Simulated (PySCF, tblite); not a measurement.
# C₅H₉B₂N: geometry, infrared bands and NMR shifts

Wanted: the infrared bands and NMR shifts of C₅H₉B₂N (`C#C[C@H]1BCCNB1`), by calculation.

Computed with tblite 0.8.0 and PySCF 2.14.0, with density-fitted response routines of our own, on a single molecule in the gas phase. Atoms are numbered from 0 throughout.

### Step 1. Starting geometry

17 atoms, charge 0, multiplicity 1; geometry from: force field or distance geometry start.

Bonds of the start (Å): C0–C1 1.23, C1–C2 1.44, C2–B3 1.59, B3–C4 1.57, C4–C5 1.48, C5–N6 1.41, N6–B7 1.48, B7–C2 1.59, C0–H8 1.06, C2–H9 1.12, B3–H10 1.17, C4–H11 1.12, C4–H12 1.10, C5–H13 1.12, C5–H14 1.11, N6–H15 1.03, B7–H16 1.20.

### Step 2. Geometry optimisation with GFN2-xTB

The job: settings as JSON, then the geometry in Å.

```
{"job": {"kind": "relax", "xc": "GFN2-xTB", "basis": "xTB"}, "charge": 0, "multiplicity": 1}
C      3.417500     0.504000     0.013100
C      2.260600     0.518000     0.421100
C      0.917600     0.522300     0.935600
B     -0.072700     1.186600    -0.114500
C     -1.520500     0.628800    -0.379100
C     -1.863400    -0.634400     0.301800
N     -0.818600    -1.525500     0.619100
B      0.451400    -0.982500     1.163600
H      4.405900     0.498100    -0.366200
H      0.873000     1.043900     1.924800
H      0.311100     2.123700    -0.705300
H     -2.223100     1.430900    -0.045000
H     -1.662100     0.481100    -1.463100
H     -2.465300    -0.417800     1.219500
H     -2.576200    -1.175300    -0.362400
H     -0.796100    -2.438600     0.151300
H      1.353900    -1.751300     1.325200
```

On the command line:

```sh
$ OMP_NUM_THREADS=1 python probes_run.py task.json out
```

This one command runs all jobs of the session in turn.

The log of the run:

```text
step      E/eV     max force
  0    -560.47806    3.886
  1    -560.63409    8.422
  2    -560.77457    4.047
  3    -560.94206    1.570
  4    -560.99397    0.647
  5    -561.05503    1.254
  6    -561.10569    0.824
  7    -561.12819    0.482
  8    -561.15071    0.504
  9    -561.17715    0.777
 10    -561.19619    0.557
 11    -561.20902    0.251
 12    -561.21872    0.233
 13    -561.22757    0.363
 14    -561.23658    0.327
 15    -561.24448    0.247
 16    -561.25019    0.241
 17    -561.25508    0.248
 18    -561.26049    0.233
 19    -561.26821    0.288
 20    -561.27362    0.227
 21    -561.27797    0.173
 22    -561.28213    0.178
 23    -561.28743    0.225
 24    -561.29355    0.259
 25    -561.29984    0.197
 26    -561.30582    0.190
 27    -561.31133    0.194
 28    -561.31622    0.194
 29    -561.32041    0.171
 30    -561.32402    0.154
 31    -561.32756    0.151
 32    -561.33100    0.155
 33    -561.33365    0.121
 34    -561.33556    0.105
 35    -561.33743    0.131
 36    -561.33951    0.121
 37    -561.34142    0.133
 38    -561.34295    0.093
 39    -561.34442    0.106
 40    -561.34641    0.138
 41    -561.34979    0.156
 42    -561.35330    0.147
 43    -561.35673    0.189
 44    -561.35954    0.156
 45    -561.36234    0.376
 46    -561.36544    0.173
 47    -561.36947    0.150
 48    -561.37261    0.161
 49    -561.37569    0.179
 50    -561.37922    0.174
 51    -561.38276    0.165
 52    -561.38552    0.152
 53    -561.38816    0.137
 54    -561.39093    0.132
 55    -561.39491    0.131
 56    -561.39745    0.121
 57    -561.39957    0.115
 58    -561.40122    0.121
 59    -561.40320    0.125
 60    -561.40522    0.142
 61    -561.40703    0.101
 62    -561.40825    0.082
 63    -561.40924    0.080
 64    -561.41034    0.096
 65    -561.41175    0.095
 66    -561.41307    0.077
 67    -561.41422    0.076
 68    -561.41534    0.078
 69    -561.41685    0.098
 70    -561.41930    0.119
 71    -561.42291    0.163
 72    -561.42683    0.169
 73    -561.42983    0.130
 74    -561.43206    0.107
 75    -561.43363    0.103
 76    -561.43530    0.102
 77    -561.43729    0.080
 78    -561.43851    0.083
 79    -561.43934    0.069
 80    -561.44017    0.112
 81    -561.44130    0.148
 82    -561.44287    0.153
 83    -561.44430    0.128
 84    -561.44516    0.067
 85    -561.44572    0.054
 86    -561.44629    0.129
 87    -561.44703    0.115
 88    -561.44779    0.091
 89    -561.44837    0.057
 90    -561.44887    0.042
 91    -561.44927    0.057
 92    -561.44960    0.055
 93    -561.44992    0.047
 94    -561.45021    0.038
 95    -561.45043    0.031
 96    -561.45058    0.025
 97    -561.45068    0.022
 98    -561.45074    0.018
 99    -561.45080    0.016
100    -561.45085    0.016
101    -561.45091    0.018
102    -561.45098    0.022
103    -561.45107    0.022
104    -561.45119    0.023
105    -561.45130    0.022
106    -561.45138    0.029
107    -561.45143    0.034
108    -561.45148    0.025
109    -561.45159    0.017
110    -561.45170    0.024
111    -561.45184    0.027
112    -561.45192    0.017
113    -561.45195    0.010
```

Along the way: (not every step is listed)

```csv
step,energy from step 0 (eV),largest force (eV/Å)
0,0.0000,3.8860
1,-0.1560,8.4224
2,-0.2965,4.0467
3,-0.4640,1.5697
4,-0.5159,0.6473
5,-0.5770,1.2537
6,-0.6276,0.8240
7,-0.6501,0.4824
8,-0.6726,0.5043
18,-0.7824,0.2328
28,-0.8382,0.1942
38,-0.8649,0.0934
48,-0.8945,0.1609
58,-0.9232,0.1209
68,-0.9373,0.0778
78,-0.9604,0.0834
88,-0.9697,0.0912
98,-0.9727,0.0177
108,-0.9734,0.0252
109,-0.9735,0.0170
110,-0.9736,0.0244
111,-0.9738,0.0275
112,-0.9739,0.0167
113,-0.9739,0.0103
```

Distances of close pairs at the start and the end, largest changes first:

```csv
bond,before (Å),after (Å),change (Å)
N6–B7,1.485,1.379,-0.105
C4–C5,1.475,1.536,+0.060
C5–N6,1.409,1.454,+0.045
C0–C1,1.227,1.198,-0.029
B7–H16,1.197,1.170,-0.027
C4–H11,1.117,1.093,-0.025
C2–B3,1.589,1.565,-0.024
C5–H14,1.114,1.094,-0.021
```

The end geometry stands in the next job.

### Step 3. Infrared spectrum with GFN2-xTB

The job: settings as JSON, then the geometry in Å.

```
{"job": {"kind": "ir", "xc": "GFN2-xTB", "basis": "xTB"}, "charge": 0, "multiplicity": 1}
C      3.487817     0.877038     0.519462
C      2.316379     0.630760     0.566061
C      0.905930     0.329575     0.611568
B     -0.004580     1.040040    -0.444100
C     -1.530385     0.626776    -0.421070
C     -1.833523    -0.474696     0.605539
N     -0.817864    -1.513372     0.543195
B      0.532107    -1.231252     0.512836
H      4.513629     1.092618     0.478914
H      0.530503     0.612353     1.605052
H      0.402904     1.768335    -1.265504
H     -2.186654     1.480411    -0.234511
H     -1.805213     0.261246    -1.415400
H     -1.839733    -0.034550     1.612270
H     -2.819906    -0.912628     0.428642
H     -1.181395    -2.452196     0.511269
H      1.322986    -2.088428     0.425329
```

The log of the run:

```text
mode    cm-1     km/mol
  1      96.6      0.49
  2     138.0      0.12
  3     175.2      0.66
  4     213.6      0.90
  5     305.6      1.84
  6     344.7      0.59
  7     414.9      0.48
  8     424.4      2.03
  9     473.8      2.62
 10     530.9     30.78
 11     574.6     10.32
 12     608.0      1.77
 13     639.7     24.64
 14     651.7     27.85
 15     721.4     25.35
 16     802.5    125.40
 17     829.5     60.17
 18     852.0      9.11
 19     910.2     35.62
 20     935.6     44.04
 21     959.1     55.29
 22     995.6     16.80
 23    1014.2     31.96
 24    1049.9      5.81
 25    1101.7     86.96
 26    1121.9     62.60
 27    1156.2      1.66
 28    1208.0     35.33
 29    1234.4     43.04
 30    1291.7     44.64
 31    1299.7     18.55
 32    1326.8     41.32
 33    1442.2    170.70
 34    1456.6      7.22
 35    1492.2      8.68
 36    2285.2     51.97
 37    2637.7    174.89
 38    2642.8    130.72
 39    2867.1     36.15
 40    2881.4     39.54
 41    2945.5     52.77
 42    2951.0     57.82
 43    2974.3     42.73
 44    3392.3      0.24
 45    3462.6      2.27
```

The strongest bands and the atoms that carry them (share of the mass-weighted mode):

```csv
cm⁻¹,km/mol,atoms
802,125.4,"B3 23 %, C4 14 %, H16 13 %, H10 12 %"
830,60.2,"C2 23 %, B3 21 %, B7 19 %"
1102,87.0,"H14 17 %, B3 16 %, C5 15 %"
1122,62.6,"H9 34 %, B3 16 %, C5 11 %"
1442,170.7,"N6 36 %, B7 26 %"
2638,174.9,H10 84 %
2643,130.7,H16 84 %
2951,57.8,H14 78 %
```

### Step 4. NMR shieldings: PBE0/pcSseg-1

Same as in step 3 but for these lines:

```diff
@@ -1,2 +1,2 @@
-{"job": {"kind": "ir", "xc": "GFN2-xTB", "basis": "xTB"}, "charge": 0, "multiplicity": 1}
+{"job": {"kind": "nmr", "xc": "PBE0", "basis": "pcSseg-1"}, "charge": 0, "multiplicity": 1}
 C      3.487817     0.877038     0.519462
```

Method: GIAO PBE0/pcSseg-1 NMR shielding, non-relativistic, gas phase.

The log of the run:

```text
coarse grid: 14248 points
cycle   1  E = -299.8511824768  dE =  1.068e+00  |g| = 4.861e-01  |ddm| = 3.869e+00
cycle   2  E = -299.8612526039  dE = -1.007e-02  |g| = 4.625e-01  |ddm| = 1.154e+00
cycle   3  E = -299.9140361682  dE = -5.278e-02  |g| = 7.076e-02  |ddm| = 5.145e-01
cycle   4  E = -299.9148731752  dE = -8.370e-04  |g| = 3.584e-02  |ddm| = 8.784e-02
cycle   5  E = -299.9151465640  dE = -2.734e-04  |g| = 1.057e-02  |ddm| = 3.405e-02
cycle   6  E = -299.9151667277  dE = -2.016e-05  |g| = 5.440e-03  |ddm| = 1.162e-02
cycle   7  E = -299.9151737406  dE = -7.013e-06  |g| = 1.123e-03  |ddm| = 4.975e-03
final grid: 137800 points
cycle   8  E = -299.9592623905  dE = -4.947e-05  |g| = 8.738e-03  |ddm| = 6.778e-02
cycle   9  E = -299.9592489440  dE =  1.345e-05  |g| = 1.148e-02  |ddm| = 2.103e-02
cycle  10  E = -299.9592810568  dE = -3.211e-05  |g| = 2.649e-03  |ddm| = 1.132e-02
cycle  11  E = -299.9592827336  dE = -1.677e-06  |g| = 4.565e-04  |ddm| = 2.137e-03
cycle  12  E = -299.9592827801  dE = -4.646e-08  |g| = 1.593e-04  |ddm| = 6.295e-04
cycle  13  E = -299.9592827857  dE = -5.613e-09  |g| = 4.588e-05  |ddm| = 1.789e-04
cycle  14  E = -299.9592827861  dE = -4.214e-10  |g| = 1.366e-05  |ddm| = 4.667e-05
converged SCF energy = -299.9592827861

GIAO shielding tensors (ppm)
atom      isotropic    diamagn.    paramagn.     s11        s22        s33       span
  0 C      116.564     258.623    -142.059     44.467     50.847    254.379    209.912
  1 C       93.564     249.678    -156.114    -15.560      1.774    294.478    310.039
  2 C      151.537     259.299    -107.762    117.603    155.025    181.983     64.380
  3 B       12.361     188.920    -176.558    -55.038    -23.774    115.896    170.934
  4 C      151.135     253.795    -102.660    130.688    153.869    168.847     38.160
  5 C      141.837     244.630    -102.794    121.117    139.647    164.747     43.630
  6 N      124.334     321.249    -196.914     14.215    150.163    208.624    194.408
  7 B       61.647     194.900    -133.254     28.776     45.726    110.437     81.661
  8 H       30.267      34.298      -4.031     25.027     25.366     40.407     15.380
  9 H       29.381      30.282      -0.901     22.235     32.240     33.668     11.432
 10 H       23.752      29.442      -5.690     18.287     26.012     26.957      8.670
 11 H       30.200      29.863       0.337     25.645     28.473     36.481     10.836
 12 H       30.107      30.701      -0.594     25.386     28.803     36.133     10.747
 13 H       28.393      29.551      -1.157     24.015     27.193     33.972      9.957
 14 H       28.351      28.666      -0.315     23.412     28.051     33.591     10.179
 15 H       26.521      30.755      -4.234     20.744     26.083     32.736     11.992
 16 H       26.612      29.849      -3.236     25.159     26.699     27.979      2.820
```

Wall time 28 s (1 thread of Arm Neoverse V1, shared host); peak memory 0.82 GiB.

The references, computed at this level on geometries of the same kind, shield at (ppm): 1H TMS 31.72, 13C TMS 186.9, 15N NH3 267.7, 11B BF3·OEt2 100.1. Their shielding less the atom's gives the shift. The references are single molecules in the gas phase, so shifts against H2O, NH3, PH3, H3PO4 or CFCl3 are not on the usual liquid scales and can be off by tens of ppm.

```csv
atoms,environment,σ (ppm),δ (ppm),δ scaled to CDCl3
C1,alkyne carbon,93.6,93.4,89.2
C0,terminal alkyne carbon,116.6,70.4,66.8
C5,sp3 CH2 bonded to N,141.8,45.1,42.1
C4,sp3 CH2 bonded to B,151.1,35.8,33.0
C2,propargylic sp3 CH bonded to 2 B,151.5,35.4,32.6
H10,"hydrogen on a boron bonded to 2 C, in a 6-membered ring",23.75,7.96,–
H15,"hydrogen on a nitrogen bonded to C, B, in a 6-membered ring",26.52,5.20,–
H16,"hydrogen on a boron bonded to C, N, in a 6-membered ring",26.61,5.10,–
H14,hydrogen on an sp3 CH2 bonded to N,28.35,3.37,3.28
H13,hydrogen on an sp3 CH2 bonded to N,28.39,3.32,3.24
H9,hydrogen on a propargylic sp3 CH bonded to 2 B,29.38,2.34,2.31
H12,hydrogen on an sp3 CH2 bonded to B,30.11,1.61,1.62
H11,hydrogen on an sp3 CH2 bonded to B,30.20,1.52,1.54
H8,hydrogen on a terminal alkyne carbon,30.27,1.45,1.47
B3,"boron bonded to 2 C, H, in a 6-membered ring",12.4,87.7,–
B7,"boron bonded to C, N, H, in a 6-membered ring",61.6,38.4,–
N6,"nitrogen bonded to C, B, H, in a 6-membered ring",124.3,143.4,–
```

The scaled column applies a straight-line fit of computed shieldings to shifts measured in CDCl3 (root-mean-square error 0.16 ppm for H, 1.9 ppm for C).

The run also stored atomic charges by several schemes (e):

```csv
atoms,Mulliken,IAO,Hirshfeld,ESP fit
C0,-0.46,-0.29,-0.15,-0.30
C1,0.36,0.00,-0.04,-0.43
C2,-0.69,-0.41,-0.14,0.48
B3,0.44,0.21,0.18,0.22
C4,-0.50,-0.41,-0.14,-0.37
C5,-0.01,-0.14,-0.01,0.23
N6,-0.50,-0.36,-0.16,-0.62
B7,0.38,0.13,0.13,0.16
```

Mayer bond orders: C0–C1 2.45, C1–C2 1.11, C2–B3 0.97, B3–C4 0.96, C4–C5 1.06, C5–N6 0.96, N6–B7 1.34, B7–C2 0.85.

Ring of atoms C2, B3, C4, C5, N6, B7: NICS(0) -1.1, NICS(1) -3.3, NICS(1)zz -1.2 ppm (means of both faces; NICS(1) differs between them: -5.0 and -1.6).

The two faces differ (NICS(1)zz 2.4 and -4.9 ppm).

### Step 5. Results

| quantity | value |
| --- | --- |
| strongest single infrared mode (GFN2-xTB) | 2638 cm⁻¹, 175 km/mol |
| zero-point energy (GFN2-xTB) | 82.7 kcal/mol |
| 13C shifts against TMS (PBE0/pcSseg-1) | 93.4, 70.4, 45.1, 35.8, 35.4 ppm |
| 1H shifts against TMS (PBE0/pcSseg-1) | 7.96, 5.20, 5.10, 3.37, 3.32, 2.34, 1.61, 1.52, 1.45 ppm |
| 11B shifts against BF3·OEt2 (PBE0/pcSseg-1) | 87.7, 38.4 ppm |
| 15N shifts against NH3 (PBE0/pcSseg-1) | 143.4 ppm |

In words: Relaxing lowered the energy by 0.974 eV in 113 steps; the close pair that moved most is N6–B7, from 1.485 to 1.379 Å. No mode is imaginary among the 45: a minimum at this level. The strongest single mode, at 2638 cm⁻¹, moves mainly H10. Unscaled tight-binding wavenumbers are off by several per cent, some by more. Its intensities can rank the bands wrongly. At PBE0/pcSseg-1: The largest span, 310 ppm, is at C1, where the paramagnetic term is -156 ppm.
